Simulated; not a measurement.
**CH₃ClTe: an energy map over bond length C2–H5 and angle H5–C2–Te3**

A grid of calculations on CH₃ClTe, SMILES ClC[TeH], to see where the energy is lowest and how it rises around there.

Computed with an electronic-structure code. Level: RKS PBE0-D4/def2-TZVP.

## Step 1: The system as given

SMILES `ClC[TeH]`, 6 atoms, charge 0, spin multiplicity 1.

Atoms are counted from 1 here; the program's logs count them from 0.

Bond lengths: Cl1–C2 1.784 Å, C2–Te3 2.201 Å, C2–H4 1.104 Å, C2–H5 1.104 Å, Te3–H6 1.686 Å. Angles: Cl1–C2–Te3 109.1°, Cl1–C2–H4 108.9°, Cl1–C2–H5 108.9°, Te3–C2–H4 109.4°, Te3–C2–H5 109.5°, H4–C2–H5 111.1°, C2–Te3–H6 92.3°.

Geometry (Å):

```
Cl   -1.97528    0.10020   -0.86772
C    -0.24449   -0.09718   -0.48478
Te    0.09499    0.46183    1.61667
H     0.03637   -1.15471   -0.63389
H     0.34469    0.56657   -1.14187
H     1.74372    0.12328    1.51159
```

This geometry comes from a loose relaxation at PBE in a small basis, which is not shown.

## Step 2: The minimum at this level

input.yaml reads:

```yaml
crystal:
  periodic: [false, false, false]
  atoms:
    - { symbol: Cl, position_ang: [-1.975284, 0.100201, -0.867725] }
    - { symbol: C, position_ang: [-0.244491, -0.097181, -0.484784] }
    - { symbol: Te, position_ang: [0.094986, 0.461835, 1.616668] }
    - { symbol: H, position_ang: [0.036368, -1.154713, -0.633893] }
    - { symbol: H, position_ang: [0.344689, 0.566574, -1.141868] }
    - { symbol: H, position_ang: [1.743722, 0.123284, 1.511591] }
basis:
  gaussian: { orbitals: def2-TZVP }
hamiltonian:
  xc: pbe0
  dispersion: d4
output:
  forces: true
relax:
  f_tol: 0.003
  max_steps: 120
```

Run with:

```
dft run input.yaml --threads 1 --pin off --max-ram 2560MiB --backend cpu --events-out ev --progress --plain --runs-dir out
```

What it wrote (excerpt; [...] marks lines left out):

```text
Warning: RAYON_NUM_THREADS=1 ignored (pool sized by the plan → 1); use --threads N
[...]
Functional definition: PBE0
[...]
1018 factors; their error is unknown
[...]
mean field -20897.11744095 eV, -767.9549013799 hartree, gradient 2.4e-5 eV, S^2 0.000000; 0 other end points of the search recorded, 0 dependent functions left out
[...]
reference -20897.11746822 eV, -767.9549023820 hartree; 25, 25 occupied and 111, 111 virtual orbitals, 1018 factors
relax step   1: F+E_penalty+E_count = -20897.23363349 eV  Δ(F+E_penalty+E_count) = +0.000e0 eV  max|allowed force component| = 5.903e-1 eV/Å  Δτ_max = 0.0000 Å  (28 SCF iters, accepted)
[...]
relax step   5: F+E_penalty+E_count = -20897.26981692 eV  Δ(F+E_penalty+E_count) = -1.350e-3 eV  max|allowed force component| = 2.010e-2 eV/Å  Δτ_max = 0.0122 Å  (33 SCF iters, accepted)
[...]
relax step   6: F+E_penalty+E_count = -20897.26983215 eV  Δ(F+E_penalty+E_count) = -1.522e-5 eV  max|allowed force component| = 8.409e-4 eV/Å  Δτ_max = 0.0014 Å  (33 SCF iters, accepted)
1018 factors; their error is unknown
[...]
mean field -20897.15277391 eV, -767.9561998422 hartree, gradient 9.7e-6 eV, S^2 0.000000; 1 other end points of the search recorded, 0 dependent functions left out
[...]
reference -20897.15280106 eV, -767.9562008399 hartree; 25, 25 occupied and 111, 111 virtual orbitals, 1018 factors
Total energy: -20897.26985929 eV, -767.9605026508 hartree
Atom 0 at    -1.947787     0.100069    -0.854057 Å, force    -0.000541     0.000273     0.000208 eV/Å
Atom 1 at    -0.234677    -0.095804    -0.473010 Å, force     0.000833    -0.000292    -0.000841 eV/Å
Atom 2 at     0.092403     0.451679     1.585013 Å, force     0.000128    -0.000366     0.000083 eV/Å
Atom 3 at     0.033595    -1.136912    -0.624570 Å, force    -0.000106     0.000377     0.000267 eV/Å
Atom 4 at     0.338204     0.557557    -1.123975 Å, force     0.000015    -0.000350     0.000337 eV/Å
Atom 5 at     1.718252     0.123410     1.490589 Å, force    -0.000330     0.000358    -0.000055 eV/Å
Dipole moment:     0.318817    -0.081287    -0.080446 e Å
```

Run time: 39 s. Hardware: 1 thread of Arm Neoverse V1, shared host; peak memory 0.27 GiB.

Energy and force along the way: (the energy doesn't fall at every step)

```csv
step,energy from step 1 (eV),largest force component (eV/Å)
1,0.0000,0.5903
2,-0.0286,0.2832
3,-0.0348,0.1375
4,-0.0322,0.2575
5,-0.0362,0.0201
6,-0.0362,0.0008
```

Bonds that changed most:

```
  bond  before (Å)  after (Å)  change (Å)
C2–Te3       2.201      2.155      -0.046
Te3–H6       1.686      1.661      -0.025
 C2–H4       1.104      1.086      -0.019
 C2–H5       1.104      1.086      -0.019
Cl1–C2       1.784      1.766      -0.018
```

## Step 3: Setting up the map

The axes are (1) bond length C2–H5: 11 values from 0.890 to 1.629 Å; (2) angle H5–C2–Te3: 11 values from 65 to 155 °.

Nothing else is relaxed (all other coordinates rigid). Energies count from the relaxed molecule at the same level.

Of the runs on the grid, 3 are shown in the steps below; the others differ only in the two coordinates.

## Step 4: Point bond length C2–H5 = 0.964 Å, angle H5–C2–Te3 = 65°

input.yaml reads:

```yaml
crystal:
  periodic: [false, false, false]
  atoms:
    - { symbol: Cl, position_ang: [-1.947787, 0.100069, -0.854057] }
    - { symbol: C, position_ang: [-0.234677, -0.095804, -0.47301] }
    - { symbol: Te, position_ang: [0.092403, 0.451679, 1.585013] }
    - { symbol: H, position_ang: [0.033595, -1.136912, -0.62457] }
    - { symbol: H, position_ang: [0.364996, 0.646752, -0.337741] }
    - { symbol: H, position_ang: [1.718252, 0.12341, 1.490589] }
basis:
  gaussian: { orbitals: def2-TZVP }
hamiltonian:
  xc: pbe0
  dispersion: d4
output:
  forces: true
```

Run with:

```
dft run input.yaml --threads 1 --pin off --max-ram 2560MiB --backend cpu --events-out ev --progress --plain --runs-dir out
```

What it wrote (excerpt; [...] marks lines left out):

```text
Warning: RAYON_NUM_THREADS=1 ignored (pool sized by the plan → 1); use --threads N
[...]
[... 1 set-up line as earlier in the session ...]
[...]
1018 factors; their error is unknown
[...]
mean field -20895.30232302 eV, -767.8881970263 hartree, gradient 2.2e-5 eV, S^2 0.000000; 0 other end points of the search recorded, 0 dependent functions left out
[...]
reference -20895.30235037 eV, -767.8881980316 hartree; 25, 25 occupied and 111, 111 virtual orbitals, 1018 factors
Total energy: -20895.42037342 eV, -767.8925352985 hartree
Atom 0 at    -1.947787     0.100069    -0.854057 Å, force     0.749075     0.411745    -0.100418 eV/Å
Atom 1 at    -0.234677    -0.095804    -0.473010 Å, force    -4.386745    -5.311511     0.657089 eV/Å
Atom 2 at     0.092403     0.451679     1.585013 Å, force    -0.656049    -0.484429     3.277617 eV/Å
Atom 3 at     0.033595    -1.136912    -0.624570 Å, force     0.425145     0.436459    -0.246351 eV/Å
Atom 4 at     0.364996     0.646752    -0.337741 Å, force     3.881373     4.944814    -3.420544 eV/Å
Atom 5 at     1.718252     0.123410     1.490589 Å, force    -0.012798     0.002923    -0.167393 eV/Å
Dipole moment:     0.270933    -0.091752    -0.034547 e Å
```

Run time: 5.3 s. Hardware: 1 thread of Arm Neoverse V1, shared host; peak memory 0.26 GiB.

Energy on the map's scale: 42.7 kcal/mol.

## Step 5: Point bond length C2–H5 = 1.112 Å, angle H5–C2–Te3 = 110°

input.yaml, as its differences from that of step 4:

```diff
@@ -7,3 +7,3 @@
     - { symbol: H, position_ang: [0.033595, -1.136912, -0.62457] }
-    - { symbol: H, position_ang: [0.364996, 0.646752, -0.337741] }
+    - { symbol: H, position_ang: [0.35177, 0.572958, -1.140379] }
     - { symbol: H, position_ang: [1.718252, 0.12341, 1.490589] }
```

Run with:

```
dft run input.yaml --threads 1 --pin off --max-ram 2560MiB --backend cpu --events-out ev --progress --plain --runs-dir out
```

What it wrote (excerpt; [...] marks lines left out):

```text
Warning: RAYON_NUM_THREADS=1 ignored (pool sized by the plan → 1); use --threads N
[...]
[... 1 set-up line as earlier in the session ...]
[...]
1018 factors; their error is unknown
[...]
mean field -20897.14151533 eV, -767.9557860972 hartree, gradient 2.3e-5 eV, S^2 0.000000; 0 other end points of the search recorded, 0 dependent functions left out
[...]
reference -20897.14154250 eV, -767.9557870955 hartree; 25, 25 occupied and 111, 111 virtual orbitals, 1018 factors
Total energy: -20897.25860542 eV, -767.9600890787 hartree
Atom 0 at    -1.947787     0.100069    -0.854057 Å, force     0.010338     0.000353     0.001453 eV/Å
Atom 1 at    -0.234677    -0.095804    -0.473010 Å, force     0.413283     0.503425    -0.477188 eV/Å
Atom 2 at     0.092403     0.451679     1.585013 Å, force     0.000277    -0.000119    -0.006811 eV/Å
Atom 3 at     0.033595    -1.136912    -0.624570 Å, force     0.009947     0.009582    -0.013754 eV/Å
Atom 4 at     0.351770     0.572958    -1.140379 Å, force    -0.433051    -0.514046     0.496359 eV/Å
Atom 5 at     1.718252     0.123410     1.490589 Å, force    -0.000793     0.000806    -0.000057 eV/Å
Dipole moment:     0.318059    -0.080582    -0.079569 e Å
```

Run time: 4.9 s. Hardware: 1 thread of Arm Neoverse V1, shared host; peak memory 0.26 GiB.

That is 0.26 kcal/mol from the zero.

## Step 6: The run at bond length C2–H5 = 1.038 Å, angle H5–C2–Te3 = 65°

input.yaml, as its differences from that of step 5:

```diff
@@ -7,3 +7,3 @@
     - { symbol: H, position_ang: [0.033595, -1.136912, -0.62457] }
-    - { symbol: H, position_ang: [0.35177, 0.572958, -1.140379] }
+    - { symbol: H, position_ang: [0.411029, 0.703754, -0.327357] }
     - { symbol: H, position_ang: [1.718252, 0.12341, 1.490589] }
```

Run with:

```
dft run input.yaml --threads 1 --pin off --max-ram 2560MiB --backend cpu --events-out ev --progress --plain --runs-dir out
```

What it wrote (excerpt; [...] marks lines left out):

```text
Warning: RAYON_NUM_THREADS=1 ignored (pool sized by the plan → 1); use --threads N
[...]
[... 1 set-up line as earlier in the session ...]
[...]
1018 factors; their error is unknown
[...]
mean field -20895.56800658 eV, -767.8979607171 hartree, gradient 2.4e-5 eV, S^2 0.000000; 0 other end points of the search recorded, 0 dependent functions left out
[...]
reference -20895.56803401 eV, -767.8979617250 hartree; 25, 25 occupied and 111, 111 virtual orbitals, 1018 factors
Total energy: -20895.68612278 eV, -767.9023014074 hartree
Atom 0 at    -1.947787     0.100069    -0.854057 Å, force     0.748065     0.418032    -0.088755 eV/Å
Atom 1 at    -0.234677    -0.095804    -0.473010 Å, force    -1.875601    -2.148742     0.951326 eV/Å
Atom 2 at     0.092403     0.451679     1.585013 Å, force    -0.671600    -0.507529     3.237808 eV/Å
Atom 3 at     0.033595    -1.136912    -0.624570 Å, force     0.441973     0.421605    -0.236797 eV/Å
Atom 4 at     0.411029     0.703754    -0.327357 Å, force     1.366781     1.812480    -3.705369 eV/Å
Atom 5 at     1.718252     0.123410     1.490589 Å, force    -0.009619     0.004153    -0.158213 eV/Å
Dipole moment:     0.273034    -0.088134    -0.022029 e Å
```

Run time: 5.2 s. Hardware: 1 thread of Arm Neoverse V1, shared host; peak memory 0.26 GiB.

Energy on the map's scale: 36.5 kcal/mol.

## Step 7: All points together

121 points were computed. Energies in kcal/mol, from the relaxed molecule at the same level:

```csv
"angle H5–C2–Te3 (°) ↓, bond length C2–H5 (Å) →",0.890,0.964,1.038,1.112,1.186,1.259,1.333,1.407,1.481,1.555,1.629
155,60.2,44.2,36.9,35.2,37.2,41.3,46.9,53.1,59.6,66.2,72.7
146,46.9,31.1,24.0,22.6,24.9,29.4,35.3,41.9,48.9,56.0,63.0
137,36.5,20.9,14.0,12.8,15.3,20.1,26.3,33.3,40.6,48.1,55.4
128,29.0,13.6,6.8,5.8,8.5,13.5,20.0,27.2,34.8,42.6,50.2
119,24.5,9.1,2.5,1.6,4.5,9.7,16.4,23.8,31.6,39.5,47.4
110,22.7,7.5,1.0,0.3,3.3,8.6,15.4,23.0,30.9,39.0,47.0
101,23.9,8.7,2.3,1.7,4.8,10.3,17.2,24.9,32.9,41.0,49.1
92,27.8,12.8,6.4,5.9,9.1,14.7,21.7,29.4,37.5,45.7,53.8
83,34.6,19.7,13.4,12.9,16.2,21.8,28.8,36.5,44.6,52.8,60.9
74,44.4,29.5,23.4,22.9,26.1,31.5,38.4,46.0,53.8,61.8,69.6
65,57.3,42.7,36.5,35.9,38.9,44.0,50.3,57.2,64.4,71.6,78.5
```

On the same grid, largest force on an atom (eV/Å):

```tsv
angle H5–C2–Te3 (°) ↓, bond length C2–H5 (Å) →	0.890	0.964	1.038	1.112	1.186	1.259	1.333	1.407	1.481	1.555	1.629
155	13.4	7.7	4.5	3.5	4.0	4.8	5.2	5.2	5.2	5.0	4.7
146	13.1	7.2	3.8	2.8	3.8	4.6	4.9	5.0	5.0	4.8	4.5
137	12.8	6.7	3.1	2.2	3.4	4.2	4.6	4.7	4.7	4.6	4.4
128	12.5	6.4	2.6	1.6	3.0	3.9	4.3	4.5	4.6	4.6	4.5
119	12.4	6.1	2.1	1.1	2.7	3.6	4.2	4.5	4.7	4.7	4.5
110	12.3	6.0	1.9	0.8	2.6	3.7	4.3	4.6	4.7	4.7	4.6
101	12.3	6.1	2.0	1.1	2.7	3.8	4.4	4.6	4.8	4.8	4.7
92	12.4	6.2	2.3	1.7	3.0	4.0	4.5	4.8	4.9	4.9	4.8
83	12.6	6.4	2.8	2.3	3.4	4.2	4.7	4.9	5.0	5.0	4.9
74	12.8	6.7	3.5	3.0	3.7	4.4	4.8	5.0	5.0	4.9	4.8
65	13.1	7.2	4.3	3.8	4.2	4.6	4.8	4.8	4.7	4.5	4.2
```

On the same grid, dipole moment (D):

| angle H5–C2–Te3 (°) ↓, bond length C2–H5 (Å) → | 0.890 | 0.964 | 1.038 | 1.112 | 1.186 | 1.259 | 1.333 | 1.407 | 1.481 | 1.555 | 1.629 |
| --- | --- | --- | --- | --- | --- | --- | --- | --- | --- | --- | --- |
| 155 | 1.80 | 1.78 | 1.77 | 1.75 | 1.73 | 1.71 | 1.69 | 1.68 | 1.67 | 1.68 | 1.70 |
| 146 | 1.77 | 1.76 | 1.75 | 1.73 | 1.71 | 1.69 | 1.67 | 1.65 | 1.63 | 1.63 | 1.64 |
| 137 | 1.74 | 1.73 | 1.72 | 1.71 | 1.69 | 1.66 | 1.63 | 1.60 | 1.57 | 1.55 | 1.55 |
| 128 | 1.70 | 1.70 | 1.69 | 1.68 | 1.66 | 1.63 | 1.59 | 1.55 | 1.51 | 1.48 | 1.46 |
| 119 | 1.67 | 1.67 | 1.66 | 1.65 | 1.63 | 1.60 | 1.56 | 1.51 | 1.46 | 1.42 | 1.38 |
| 110 | 1.63 | 1.64 | 1.63 | 1.62 | 1.60 | 1.57 | 1.53 | 1.48 | 1.42 | 1.37 | 1.31 |
| 101 | 1.60 | 1.60 | 1.60 | 1.59 | 1.57 | 1.55 | 1.51 | 1.46 | 1.40 | 1.34 | 1.27 |
| 92 | 1.56 | 1.56 | 1.56 | 1.55 | 1.54 | 1.52 | 1.48 | 1.44 | 1.39 | 1.33 | 1.26 |
| 83 | 1.51 | 1.51 | 1.51 | 1.50 | 1.49 | 1.47 | 1.44 | 1.41 | 1.36 | 1.31 | 1.26 |
| 74 | 1.44 | 1.44 | 1.44 | 1.43 | 1.42 | 1.40 | 1.38 | 1.36 | 1.32 | 1.29 | 1.25 |
| 65 | 1.39 | 1.38 | 1.38 | 1.38 | 1.38 | 1.38 | 1.39 | 1.40 | 1.42 | 1.44 | 1.47 |

## Step 8: What came out

| quantity | value |
| --- | --- |
| lowest point | bond length C2–H5 = 1.112 Å, angle H5–C2–Te3 = 110°, 0.26 kcal/mol |
| highest computed point | bond length C2–H5 = 1.629 Å, angle H5–C2–Te3 = 65°, 78.2 kcal/mol above the lowest |
| largest force on an atom (eV/Å) | 0.8 at bond length C2–H5 = 1.112 Å, angle H5–C2–Te3 = 110° to 13.4 at bond length C2–H5 = 0.890 Å, angle H5–C2–Te3 = 155°; 0.8 at the lowest point |
| dipole moment (D) | 1.25 at bond length C2–H5 = 1.629 Å, angle H5–C2–Te3 = 74° to 1.80 at bond length C2–H5 = 0.890 Å, angle H5–C2–Te3 = 155°; 1.62 at the lowest point |
| time for the whole task | 11 min on 1 thread, shared host |

The lowest computed point is at bond length C2–H5 = 1.112 Å, angle H5–C2–Te3 = 110°, 0.26 kcal/mol from the relaxed molecule at the same level. The grid is coarse, so the true minimum lies between grid points and may sit elsewhere than the lowest one. It is the only kind of minimum in the scanned range. The highest computed point, bond length C2–H5 = 1.629 Å, angle H5–C2–Te3 = 65°, lies 78.2 kcal/mol above the lowest. Round the minimum the two coordinates are nearly uncoupled.
